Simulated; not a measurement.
**Sc3InC: a trial structure relaxed**

Where does Sc3InC go from the start given, tetragonal perovskite type (P4mm, No. 99)?

Program: an electronic-structure code. Level of theory: DFT PBE, scalar-relativistic, plane waves, PAW. These are calculated values, not measurements.

2 further runs of the same task are left out: 2 set aside as unsound or not needed.

## (1) Starting point

The structure is tetragonal, space group P4mm (No. 99). Conventional cell: a = 4.420 Å, b = 4.420 Å, c = 4.476 Å, α = 90.00°, β = 90.00°, γ = 90.00°. Sc (site symmetry 4mm) is surrounded by 1 C at 2.06 Å. Around Sc (site symmetry 2mm) lie 2 C at 2.21 Å. In (site symmetry 4mm) is surrounded by 12 Sc at 3.10 to 3.19 Å. C (site symmetry 4mm) has 5 Sc at 2.06 to 2.21 Å as nearest neighbours.

As a file:

```
Sc In C
1.0
     4.42034    0.00000    0.00000
     0.00000    4.42034    0.00000
     0.00000    0.00000    4.47573
Sc In C
3 1 1
Direct
  0.50000 0.50000 0.97500
  0.00000 0.50000 0.48500
  0.50000 0.00000 0.48500
  0.00000 0.00000 0.00000
  0.50000 0.50000 0.51500
```

## (2) Quick check of gap, pressure and forces

input.yaml reads:

```yaml
crystal:
  lattice:
    - [4.4203418005, 0.0, 0.0]
    - [0.0, 4.4203418005, 0.0]
    - [0.0, 0.0, 4.4757345549]
  atoms:
    - { symbol: Sc, position: [0.5, 0.5, 0.975] }
    - { symbol: Sc, position: [0.0, 0.5, 0.485] }
    - { symbol: Sc, position: [0.5, 0.0, 0.485] }
    - { symbol: In, position: [0.0, 0.0, 0.0] }
    - { symbol: C, position: [0.5, 0.5, 0.515] }
basis:
  ecutwfc: 420
kpoints:
  mp_grid: { grid: [4, 4, 4] }
hamiltonian:
  xc: pbe
scf:
  occupations: { method: gaussian, width: 0.1 }
  lower_state_search: "off"
output:
  forces: true
  stress: true
  eigenvalues: true
```

Started as:

```bash
$ dft run input.yaml --threads 1 --pin off --max-ram 2560MiB --backend cpu --events-out ev --progress --plain --runs-dir out
```

The log of the run (excerpt; [...] marks lines left out):

```text
[...]
SCF converged after 7 iterations
Free energy (F): -12259.285452 eV
[...]
E sigma→0 (E₀):  -12259.283426 eV
Entropy (-TS):   -0.004052 eV (-0.810 meV/atom)
Fermi energy:    11.726696 eV
[...]
--- Forces (eV/Å), atoms counted from 1 ---
  atom   1  Sc     0.00000000     0.00000000     1.54606178
  atom   2  Sc    -0.00000000     0.00000000     0.16887301
  atom   3  Sc     0.00000000     0.00000000     0.16887301
  atom   4  In     0.00000000     0.00000000    -0.29402407
  atom   5  C      0.00000000     0.00000000    -1.58976472
[...]
--- Stress (GPa, compression-positive) ---
        9.377979       0.000000       0.000000
        0.000000       9.377979       0.000000
        0.000000       0.000000       9.579711
  P = ⅓ Tr σ = 9.4452 GPa (94.452 kbar)
--- Band table (eV; the first three rows and the last of 18) ---
[...]
```

It took 3.1 s on 1 thread of Arm Neoverse V2, shared host; peak memory 0.32 GiB.

From the probe: pressure 9.4 GPa, largest force 1.59 eV/Å, gap on this mesh none (metal). With stress or forces this large, a rough relaxation on a coarse mesh goes ahead of the careful one.

## (3) Rough relaxation on the coarse mesh

Changes to input.yaml since step 2:

```diff
@@ -24 +24,6 @@
   eigenvalues: true
+relax:
+  adjacent_minimum: "off"
+  f_tol: 0.04
+  max_steps: 70
+  cell: { stress_tol: 0.4 }
```

Started as:

```bash
$ dft run input.yaml --threads 1 --pin off --max-ram 2560MiB --backend cpu --events-out ev --progress --plain --runs-dir out
```

The log of the run:

```text
Warning: RAYON_NUM_THREADS=1 ignored (pool sized by the plan → 1); use --threads N
Engine: dft, aarch64-unknown-linux-gnu
Pseudopotentials: kind: paw
Pseudopotential: Sc, paw, valence charge 11, recommended cutoff 420 eV (normal), Sc.paw
Pseudopotential: In, paw, valence charge 13, recommended cutoff 420 eV (normal), In.paw
Pseudopotential: C, paw, valence charge 4, recommended cutoff 420 eV (normal), C.paw
Functional definition: PBE
  parameter kappa = 0.804
  parameter beta = 0.06672455060314922
  exchange = pbe_x(kappa = kappa, mu = beta*pi^2/3)
  correlation = pbe_c(beta = beta)
Crystal: 5 atoms, lattice volume = 87.453 Å³
Basis set: ecut = 420 eV, 1743 PW (Γ), exchange–correlation on 60×60×60 points (8 copies of the dense FFT grid, shifted against one another)
Bands: 30, of which v1, the nominal top of the filled ones, is band 25 counted from 1 (24 counted from 0)
Symmetry: 8 space group operations
Space group: P4mm (ITA 99), of the structure as read, at distance tolerance 4.4e-5 Å
k-points: 18 of 64 (time reversal used)
Non-local potential: Sc, projectors of the file, l = 0: 3, l = 1: 2, l = 2: 3, l = 3: 1
Non-local potential: In, projectors of the file, l = 0: 2, l = 1: 2, l = 2: 2, l = 3: 2
Non-local potential: C, projectors of the file, l = 0: 2, l = 1: 2, l = 2: 1
PAW form: soft (Blöchl's): semilocal exchange-correlation on the pseudo side does not see the compensation charge
PAW one-centre angular grid: Sc, 590 points (default); XC on 64 Gauss nodes
PAW one-centre angular grid: In, 590 points (default); XC on 64 Gauss nodes
PAW one-centre angular grid: C, 110 points (default); XC on 64 Gauss nodes
Initial density: superposition of atomic densities (neutral atoms: chi_scale 0, normalization atom), corrected by the library's trained network
Initial wavefunctions: pseudopotential atomic-orbital guess
Functional: x = pbe(κ = 0.804, μ = 0.2195149727645171), c = pbe(β = 0.06672455060314922)
SCF iter   1: F=—  HF=-12259.293788 eV  |F-HF|=—  |Δ(HF+E_count)|=         —  Δρ=3.45e-3  dr2=2.85e-2  ethr=1.77e-3  ⟨swp⟩=5.0  Hψ=2141  notcnv=0
preconditioner: auto → Resta (q_TF=auto, 2.486 Å⁻¹)  ε∞=6.2  [insulator: Δε(μ)=0.178 eV  Ē_g=8.865 eV  σ=0.100 eV  W_gap=0.66  n_scr=26 (ndim 8)  ℏωp=20.2 eV  f_vac=0.000  D(μ)=0.86/eV (n_scr^D=0)  ε∞_Penn≈6.2]
SCF iter   2: F=—  HF=-12259.287073 eV  |F-HF|=—  |Δ(HF+E_count)|=   6.72e-3  Δρ=1.70e-3  dr2=5.37e-3  ethr=5.70e-5  ⟨swp⟩=2.0  Hψ=771  notcnv=0
SCF iter   3: F=—  HF=-12259.285653 eV  |F-HF|=—  |Δ(HF+E_count)|=   1.42e-3  Δρ=5.95e-4  dr2=5.73e-4  ethr=1.07e-5  ⟨swp⟩=2.0  Hψ=667  notcnv=0
SCF iter   4: F=—  HF=-12259.285541 eV  |F-HF|=—  |Δ(HF+E_count)|=   1.12e-4  Δρ=2.20e-4  dr2=3.69e-5  ethr=1.15e-6  ⟨swp⟩=2.0  Hψ=669  notcnv=0
SCF iter   5: F=—  HF=-12259.285452 eV  |F-HF|=—  |Δ(HF+E_count)|=   8.88e-5  Δρ=5.51e-5  dr2=1.93e-6  ethr=7.39e-8  ⟨swp⟩=2.0  Hψ=673  notcnv=0
SCF iter   6: F=—  HF=-12259.285452 eV  |F-HF|=—  |Δ(HF+E_count)|=   5.10e-7  Δρ=1.29e-5  dr2=1.48e-7  ethr=3.85e-9  ⟨swp⟩=2.1  Hψ=676  notcnv=0
SCF iter   7: F=-12259.285452 eV  HF=-12259.285452 eV  |F-HF|=3.09e-8  |Δ(HF+E_count)|=   7.52e-9  Δρ=5.58e-6  dr2=3.97e-8  ethr=2.00e-10  ⟨swp⟩=7.4  Hψ=1973  notcnv=0
SCF 1 converged in 7 iterations: F = -12259.285452 eV  dr2 = 3.97e-8
relax step   1: F+E_penalty+E_count = -12259.28545222 eV  Δ(F+E_penalty+E_count) = +0.000e0 eV  max|allowed force component| = 1.590e0 eV/Å  Δτ_max = 0.0000 Å  P = +9.445 GPa  Ω = 87.453 Å³  (7 SCF iters, dr2 threshold 1.00e-7 eV, accepted)
Crystal: 5 atoms, lattice volume = 97.571 Å³
Basis set: ecut = 420 eV, 1935 PW (Γ), exchange–correlation on 60×60×60 points (8 copies of the dense FFT grid, shifted against one another)
Initial density: handed on by an earlier stage of this run
Initial wavefunctions: those handed on with the density
iter 1 solved again at ethr=1.02e-3 eV; its pass at ethr=3.10e-3 eV (dr2=5.10e-1 eV) is discarded
SCF iter   1: F=—  HF=-12259.627321 eV  |F-HF|=—  |Δ(HF+E_count)|=         —  Δρ=1.62e-2  dr2=5.43e-1  ethr=1.02e-3  ⟨swp⟩=1.0  Hψ=3102  notcnv=0
preconditioner: auto → Resta (q_TF=auto, 2.441 Å⁻¹)  ε∞=5.9  [insulator: Δε(μ)=0.218 eV  Ē_g=8.701 eV  σ=0.100 eV  W_gap=0.79  n_scr=26 (ndim 8)  ℏωp=19.2 eV  f_vac=0.000  D(μ)=0.80/eV (n_scr^D=0)  ε∞_Penn≈5.9]
SCF iter   2: F=—  HF=-12259.518316 eV  |F-HF|=—  |Δ(HF+E_count)|=   1.09e-1  Δρ=4.55e-3  dr2=3.05e-2  ethr=1.02e-3  ⟨swp⟩=2.1  Hψ=772  notcnv=0
SCF iter   3: F=—  HF=-12259.511718 eV  |F-HF|=—  |Δ(HF+E_count)|=   6.60e-3  Δρ=1.94e-3  dr2=6.68e-3  ethr=6.11e-5  ⟨swp⟩=2.0  Hψ=794  notcnv=0  defer=1
SCF iter   4: F=—  HF=-12259.510171 eV  |F-HF|=—  |Δ(HF+E_count)|=   1.55e-3  Δρ=6.12e-4  dr2=3.65e-4  ethr=1.34e-5  ⟨swp⟩=2.0  Hψ=660  notcnv=0  defer=1
SCF iter   5: F=—  HF=-12259.510387 eV  |F-HF|=—  |Δ(HF+E_count)|=   2.16e-4  Δρ=1.33e-4  dr2=2.43e-5  ethr=7.30e-7  ⟨swp⟩=2.0  Hψ=676  notcnv=0  defer=1
SCF iter   6: F=—  HF=-12259.510387 eV  |F-HF|=—  |Δ(HF+E_count)|=   7.12e-7  Δρ=8.03e-5  dr2=1.13e-5  ethr=4.86e-8  ⟨swp⟩=2.0  Hψ=861  notcnv=0  defer=1
SCF iter   7: F=-12259.510386 eV  HF=-12259.510386 eV  |F-HF|=1.21e-7  |Δ(HF+E_count)|=   1.72e-6  Δρ=1.44e-5  dr2=2.82e-7  ethr=1.00e-9  ⟨swp⟩=6.2  Hψ=2231  notcnv=0
SCF 2 converged in 7 iterations: F = -12259.510386 eV  dr2 = 2.82e-7
relax step   2: F+E_penalty+E_count = -12259.51038558 eV  Δ(F+E_penalty+E_count) = -2.249e-1 eV  max|allowed force component| = 9.005e-1 eV/Å  Δτ_max = 0.0616 Å  P = -2.676 GPa  Ω = 97.571 Å³  energy of the carried Pulay correction = -5.275e-3 eV  (7 SCF iters, dr2 threshold 5.00e-7 eV, accepted)
Crystal: 5 atoms, lattice volume = 95.091 Å³
Basis set: ecut = 420 eV, 1855 PW (Γ), exchange–correlation on 60×60×60 points (8 copies of the dense FFT grid, shifted against one another)
iter 1 solved again at ethr=7.48e-5 eV; its pass at ethr=3.10e-3 eV (dr2=3.74e-2 eV) is discarded
SCF iter   1: F=—  HF=-12259.580182 eV  |F-HF|=—  |Δ(HF+E_count)|=         —  Δρ=4.27e-3  dr2=3.83e-2  ethr=7.48e-5  ⟨swp⟩=1.0  Hψ=3005  notcnv=0
preconditioner: auto → Resta (q_TF=auto, 2.451 Å⁻¹)  ε∞=6.1  [insulator: Δε(μ)=0.225 eV  Ē_g=8.586 eV  σ=0.100 eV  W_gap=0.72  n_scr=26 (ndim 8)  ℏωp=19.4 eV  f_vac=0.000  D(μ)=0.76/eV (n_scr^D=0)  ε∞_Penn≈6.1]
SCF iter   2: F=—  HF=-12259.571463 eV  |F-HF|=—  |Δ(HF+E_count)|=   8.72e-3  Δρ=1.71e-3  dr2=6.08e-3  ethr=7.48e-5  ⟨swp⟩=2.0  Hψ=659  notcnv=0
SCF iter   3: F=—  HF=-12259.569822 eV  |F-HF|=—  |Δ(HF+E_count)|=   1.64e-3  Δρ=6.25e-4  dr2=7.68e-4  ethr=1.22e-5  ⟨swp⟩=2.0  Hψ=681  notcnv=0
SCF iter   4: F=—  HF=-12259.569619 eV  |F-HF|=—  |Δ(HF+E_count)|=   2.03e-4  Δρ=1.50e-4  dr2=1.78e-5  ethr=1.54e-6  ⟨swp⟩=2.0  Hψ=684  notcnv=0
SCF iter   5: F=—  HF=-12259.569642 eV  |F-HF|=—  |Δ(HF+E_count)|=   2.32e-5  Δρ=4.59e-5  dr2=1.82e-6  ethr=3.56e-8  ⟨swp⟩=2.0  Hψ=696  notcnv=0
SCF iter   6: F=—  HF=-12259.569643 eV  |F-HF|=—  |Δ(HF+E_count)|=   1.33e-7  Δρ=2.01e-5  dr2=6.50e-7  ethr=1.00e-9  ⟨swp⟩=6.5  Hψ=2181  notcnv=0
SCF iter   7: F=-12259.569643 eV  HF=-12259.569643 eV  |F-HF|=5.65e-9  |Δ(HF+E_count)|=   9.35e-8  Δρ=5.01e-6  dr2=2.66e-8  ethr=1.00e-9  ⟨swp⟩=4.9  Hψ=1892  notcnv=0
SCF 3 converged in 7 iterations: F = -12259.569643 eV  dr2 = 2.66e-8
relax step   3: F+E_penalty+E_count = -12259.56964252 eV  Δ(F+E_penalty+E_count) = -5.926e-2 eV  max|allowed force component| = 7.419e-1 eV/Å  Δτ_max = 0.0416 Å  P = -0.614 GPa  Ω = 95.091 Å³  energy of the carried Pulay correction = -4.036e-3 eV  (7 SCF iters, dr2 threshold 5.00e-7 eV, accepted)
Crystal: 5 atoms, lattice volume = 94.351 Å³
Basis set: ecut = 420 eV, 1847 PW (Γ), exchange–correlation on 60×60×60 points (8 copies of the dense FFT grid, shifted against one another)
iter 1 solved again at ethr=7.78e-5 eV; its pass at ethr=3.10e-3 eV (dr2=3.89e-2 eV) is discarded
SCF iter   1: F=—  HF=-12259.617428 eV  |F-HF|=—  |Δ(HF+E_count)|=         —  Δρ=5.39e-3  dr2=3.94e-2  ethr=7.78e-5  ⟨swp⟩=1.0  Hψ=3071  notcnv=0
preconditioner: auto → Resta (q_TF=auto, 2.454 Å⁻¹)  ε∞=6.1  [insulator: Δε(μ)=0.270 eV  Ē_g=8.624 eV  σ=0.100 eV  W_gap=0.78  n_scr=26 (ndim 8)  ℏωp=19.5 eV  f_vac=0.000  D(μ)=0.74/eV (n_scr^D=0)  ε∞_Penn≈6.1]
SCF iter   2: F=—  HF=-12259.607192 eV  |F-HF|=—  |Δ(HF+E_count)|=   1.02e-2  Δρ=2.60e-3  dr2=9.39e-3  ethr=7.78e-5  ⟨swp⟩=2.0  Hψ=645  notcnv=0
SCF iter   3: F=—  HF=-12259.604368 eV  |F-HF|=—  |Δ(HF+E_count)|=   2.82e-3  Δρ=9.32e-4  dr2=1.19e-3  ethr=1.88e-5  ⟨swp⟩=2.0  Hψ=678  notcnv=0
SCF iter   4: F=—  HF=-12259.604144 eV  |F-HF|=—  |Δ(HF+E_count)|=   2.24e-4  Δρ=2.78e-4  dr2=5.40e-5  ethr=2.37e-6  ⟨swp⟩=2.0  Hψ=677  notcnv=0
SCF iter   5: F=—  HF=-12259.604223 eV  |F-HF|=—  |Δ(HF+E_count)|=   7.86e-5  Δρ=8.31e-5  dr2=9.87e-6  ethr=1.08e-7  ⟨swp⟩=2.0  Hψ=691  notcnv=0
SCF iter   6: F=-12259.604221 eV  HF=-12259.604221 eV  |F-HF|=8.73e-8  |Δ(HF+E_count)|=   1.63e-6  Δρ=1.99e-5  dr2=3.89e-7  ethr=1.00e-9  ⟨swp⟩=4.4  Hψ=2417  notcnv=0
SCF 4 converged in 6 iterations: F = -12259.604221 eV  dr2 = 3.89e-7
relax step   4: F+E_penalty+E_count = -12259.60422125 eV  Δ(F+E_penalty+E_count) = -3.458e-2 eV  max|allowed force component| = 2.500e-3 eV/Å  Δτ_max = 0.0700 Å  P = +0.007 GPa  Ω = 94.351 Å³  energy of the carried Pulay correction = -3.660e-3 eV  (6 SCF iters, dr2 threshold 5.00e-7 eV, accepted)
Crystal: 5 atoms, lattice volume = 94.353 Å³
Basis set: ecut = 420 eV, 1839 PW (Γ), exchange–correlation on 60×60×60 points (8 copies of the dense FFT grid, shifted against one another)
iter 1 solved again at ethr=1.60e-7 eV; its pass at ethr=3.10e-3 eV (dr2=8.01e-5 eV) is discarded
SCF iter   1: F=—  HF=-12259.604880 eV  |F-HF|=—  |Δ(HF+E_count)|=         —  Δρ=3.77e-4  dr2=1.13e-4  ethr=1.60e-7  ⟨swp⟩=2.3  Hψ=2876  notcnv=0
preconditioner: auto → Resta (q_TF=auto, 2.454 Å⁻¹)  ε∞=6.1  [insulator: Δε(μ)=0.282 eV  Ē_g=8.629 eV  σ=0.100 eV  W_gap=0.80  n_scr=26 (ndim 8)  ℏωp=19.5 eV  f_vac=0.000  D(μ)=0.75/eV (n_scr^D=0)  ε∞_Penn≈6.1]
SCF iter   2: F=—  HF=-12259.604946 eV  |F-HF|=—  |Δ(HF+E_count)|=   6.61e-5  Δρ=1.98e-4  dr2=3.50e-5  ethr=1.60e-7  ⟨swp⟩=2.0  Hψ=650  notcnv=0
SCF iter   3: F=—  HF=-12259.604937 eV  |F-HF|=—  |Δ(HF+E_count)|=   9.73e-6  Δρ=7.43e-5  dr2=7.92e-6  ethr=7.01e-8  ⟨swp⟩=2.0  Hψ=686  notcnv=0
SCF iter   4: F=-12259.604935 eV  HF=-12259.604935 eV  |F-HF|=4.64e-8  |Δ(HF+E_count)|=   1.56e-6  Δρ=1.76e-5  dr2=2.55e-7  ethr=1.00e-9  ⟨swp⟩=3.9  Hψ=2163  notcnv=0
SCF 5 converged in 4 iterations: F = -12259.604935 eV  dr2 = 2.55e-7
relax step   5: F+E_penalty+E_count = -12259.60493505 eV  Δ(F+E_penalty+E_count) = -7.138e-4 eV  max|allowed force component| = 1.101e-3 eV/Å  Δτ_max = 0.0004 Å  P = +0.003 GPa  Ω = 94.353 Å³  energy of the carried Pulay correction = -3.660e-3 eV  (4 SCF iters, dr2 threshold 5.00e-7 eV, accepted)
Basis set: ecut = 420 eV, 1839 PW (Γ), exchange–correlation on 64×64×64 points (8 copies of the dense FFT grid, shifted against one another)
Initial wavefunctions: pseudopotential atomic-orbital guess (no wavefunctions were taken with the density)
iter 1 solved again at ethr=1.69e-8 eV; its pass at ethr=3.10e-3 eV (dr2=8.46e-6 eV) is discarded
SCF iter   1: F=—  HF=-12259.609319 eV  |F-HF|=—  |Δ(HF+E_count)|=         —  Δρ=2.07e-4  dr2=8.28e-6  ethr=1.69e-8  ⟨swp⟩=3.6  Hψ=3560  notcnv=0
preconditioner: auto → Resta (q_TF=auto, 2.454 Å⁻¹)  ε∞=6.1  [insulator: Δε(μ)=0.283 eV  Ē_g=8.628 eV  σ=0.100 eV  W_gap=0.80  n_scr=26 (ndim 8)  ℏωp=19.5 eV  f_vac=0.000  D(μ)=0.75/eV (n_scr^D=0)  ε∞_Penn≈6.1]
SCF iter   2: F=—  HF=-12259.609290 eV  |F-HF|=—  |Δ(HF+E_count)|=   2.85e-5  Δρ=1.05e-4  dr2=1.70e-6  ethr=1.66e-8  ⟨swp⟩=3.0  Hψ=968  notcnv=0
SCF iter   3: F=—  HF=-12259.609294 eV  |F-HF|=—  |Δ(HF+E_count)|=   4.04e-6  Δρ=3.85e-5  dr2=2.38e-7  ethr=3.41e-9  ⟨swp⟩=2.0  Hψ=659  notcnv=0
SCF iter   4: F=—  HF=-12259.609295 eV  |F-HF|=—  |Δ(HF+E_count)|=   4.97e-7  Δρ=2.64e-6  dr2=4.35e-9  ethr=4.77e-10  ⟨swp⟩=2.1  Hψ=697  notcnv=0
SCF iter   5: F=-12259.609295 eV  HF=-12259.609295 eV  |F-HF|=1.82e-10  |Δ(HF+E_count)|=  5.09e-10  Δρ=8.47e-7  dr2=8.91e-10  ethr=6.40e-12  ⟨swp⟩=4.7  Hψ=1736  notcnv=0
SCF 6 converged in 5 iterations: F = -12259.609295 eV  dr2 = 8.91e-10
relax step   6: F+E_penalty+E_count = -12259.60929490 eV  Δ(F+E_penalty+E_count) = -4.360e-3 eV  max|allowed force component| = 1.083e-3 eV/Å  Δτ_max = 0.0000 Å  P = +0.037 GPa  Ω = 94.353 Å³  stress off target by 6.32e-2 GPa  SCF on the basis re-selected at this cell (its energy is not comparable with the rows above)  (5 SCF iters)
basis re-selected at this cell: Δ(F+E_penalty+E_count) = -4.360e-3 eV, ΔP = +0.034 GPa vs the last step (what re-selecting the basis moved, of the pressure what is left beyond the Pulay correction that the steps carried, after the strain that the cell walked since its last selection, with what the two solves' SCF thresholds leave and, on support functions, any second-order correction that the steps lacked; it is no measure of the basis error at this ecutwfc). The dense FFT grid was sized anew with the basis: this SCF ran on 32×32×32 points, the steps before it on 30×30×30, so part of this shift can come from that change (see relax.cell in the input reference). This SCF's stress stands 6.32e-2 GPa from its target on what of the cell is left free (relax.cell.stress_tol is 4.00e-1 GPa) and its largest allowed force component is 1.08e-3 eV/Å (relax.f_tol is 4.00e-2 eV/Å): within both
SCF converged after 5 iterations
Free energy (F): -12259.609295 eV
Harris-Foulkes:  -12259.609295 eV  (|F-HF|=1.82e-10)
Internal energy: -12259.605554 eV  (E = F + TS)
E sigma→0 (E₀):  -12259.607425 eV
Entropy (-TS):   -0.003740 eV (-0.748 meV/atom)
Fermi energy:    10.711324 eV
--- Per-component energies (eV) ---
  E_band       = -444.163228
  E_kinetic    = 1117.123895
  E_local      = -3458.840658  (includes V_loc(G=0)·N_el)
  E_nonlocal   = 637.078166
  E_hartree    = 1233.131042
  E_xc         = -579.742342
  E_vxc        = -550.962157  (∫ρ·V_xc dr)
  E_paw        = -7118.142058  (= ΣΔE_a)
  E_vpaw       = -654.824862  (= ΣTr[D̂ρ^β])
  E_aug_tail   = 0.000063  (compensation charges beyond the density's cutoff)
  E_ewald      = -4090.213662
  E_smearing   = -0.003740  (= −TS)
  E_closure    = 0.000000  (closes the sum)
  Σ components = -12259.609295   (vs F -12259.609295, Δ=0.00e0)
--- Forces (eV/Å), atoms counted from 1 ---
  atom   1  Sc    -0.00000000    -0.00000000     0.00108281
  atom   2  Sc     0.00000000     0.00000000    -0.00043864
  atom   3  Sc     0.00000000     0.00000000    -0.00043864
  atom   4  In     0.00000000     0.00000000    -0.00026703
  atom   5  C     -0.00000000    -0.00000000     0.00006201
  max |Σ_I F_I| component: 5.09e-7 eV/Å
--- Stress (GPa, compression-positive) ---
        0.063235       0.000000      -0.000000
        0.000000       0.063235      -0.000000
       -0.000000      -0.000000      -0.015418
  P = ⅓ Tr σ = 0.0370 GPa (0.370 kbar)
--- Band table (eV; the first three rows and the last of 18) ---
  k-point 0: bands = ["-38.4709", "-38.3969", "-38.3957", "-17.2449", "-17.2449", "-17.2448", "-17.0960", "-17.0960", "-17.0952", "-16.8806", "-16.8794", "-16.8794", "-2.8171", "-2.8171", "-2.8134", "-2.8133", "-2.8133", "0.5471", "4.4793", "9.6054", "9.6097", "9.6097", "10.3906", "10.3922", "10.7718", "10.7718", "10.7724", "13.1690", "13.1722", "13.1722"]
  k-point 1: bands = ["-38.4613", "-38.4065", "-38.3956", "-17.2201", "-17.2201", "-17.2105", "-17.1053", "-17.1053", "-17.0983", "-16.9268", "-16.8958", "-16.8958", "-2.8125", "-2.8122", "-2.8097", "-2.8097", "-2.8013", "0.8314", "4.7383", "8.4337", "9.4444", "9.4444", "9.8701", "10.4887", "10.4887", "10.8169", "10.9136", "12.2208", "13.0329", "13.0329"]
  k-point 2: bands = ["-38.4454", "-38.4223", "-38.3955", "-17.1844", "-17.1844", "-17.1593", "-17.1244", "-17.1244", "-17.1014", "-16.9900", "-16.9132", "-16.9132", "-2.8116", "-2.8073", "-2.8061", "-2.8061", "-2.7855", "1.1674", "4.9891", "7.9696", "8.5282", "9.3049", "9.3049", "10.2423", "10.2423", "11.0921", "11.4715", "12.4056", "12.7756", "13.2833"]
  k-point 17: bands = ["-38.4219", "-38.4201", "-38.4201", "-17.3227", "-17.2600", "-17.2600", "-17.2597", "-16.9955", "-16.9955", "-16.9946", "-16.8142", "-16.8125", "-2.8262", "-2.8261", "-2.8261", "-2.7711", "-2.7710", "2.3920", "5.9225", "7.1665", "7.1669", "7.1669", "9.7738", "9.7738", "9.7744", "12.1193", "12.1193", "12.1231", "12.3946", "12.3946"]
--- Relaxed structure (5 steps of the walk, 5 accepted, 1 SCFs on fresh bases) ---
  F+E_penalty+E_count = -12259.60929490 eV   max|allowed force component| = 1.083e-3 eV/Å   (the final SCF, on the basis selected at the relaxed cell)
  cell:  # Å, volume = 94.3527 Å³
    - [4.551836365375653, 1.9179516841390391e-34, -4.603084041933694e-33]
    - [1.9179516841390391e-34, 4.551836365375652, 0.0]
    - [-4.6607667993595e-33, 0.0, 4.553874391728797]
  atoms:
    - { symbol: Sc, position: [0.5, 0.5, 0.9919787635109264] }
    - { symbol: Sc, position: [3.267727980055676e-36, 0.5, 0.4920076575177111] }
    - { symbol: Sc, position: [0.5, 2.6727647100921956e-51, 0.4920076575177111] }
    - { symbol: In, position: [2.211162599837787e-34, -5.791002288151533e-85, -0.0079864909535988] }
    - { symbol: C, position: [0.5, 0.5, 0.49199241240725006] }
```

It took 23 s on 1 thread of Arm Neoverse V2, shared host; peak memory 0.35 GiB.

Step by step:

```
step  energy from step 1 (eV/cell)  largest force component (eV/Å)  pressure (GPa)  volume (Å³)
   1                        0.0000                          1.5898            9.45        87.45
   2                       -0.2249                          0.9005           -2.68        97.57
   3                       -0.2842                          0.7419           -0.61        95.09
   4                       -0.3188                          0.0025            0.01        94.35
   5                       -0.3195                          0.0011            0.00        94.35
   6                       -0.3238                          0.0011            0.04        94.35
```

Step 1 is the start. Step 6 repeats the geometry before it on a plane-wave basis chosen anew for that cell, so its energy need not be comparable with the rows above.

|  | before | after | change |
| --- | --- | --- | --- |
| a (Å) | 4.420 | 4.552 | +3.0 % |
| b (Å) | 4.420 | 4.552 | +3.0 % |
| c (Å) | 4.476 | 4.554 | +1.7 % |
| volume (Å³/atom) | 17.49 | 18.87 | +7.9 % |
| shortest distance (Å) | 2.059 | 2.276 | +10.5 % |
| space group (0.01 Å) | P4mm | Pm-3m | changed |

[end of part 1 of 2]
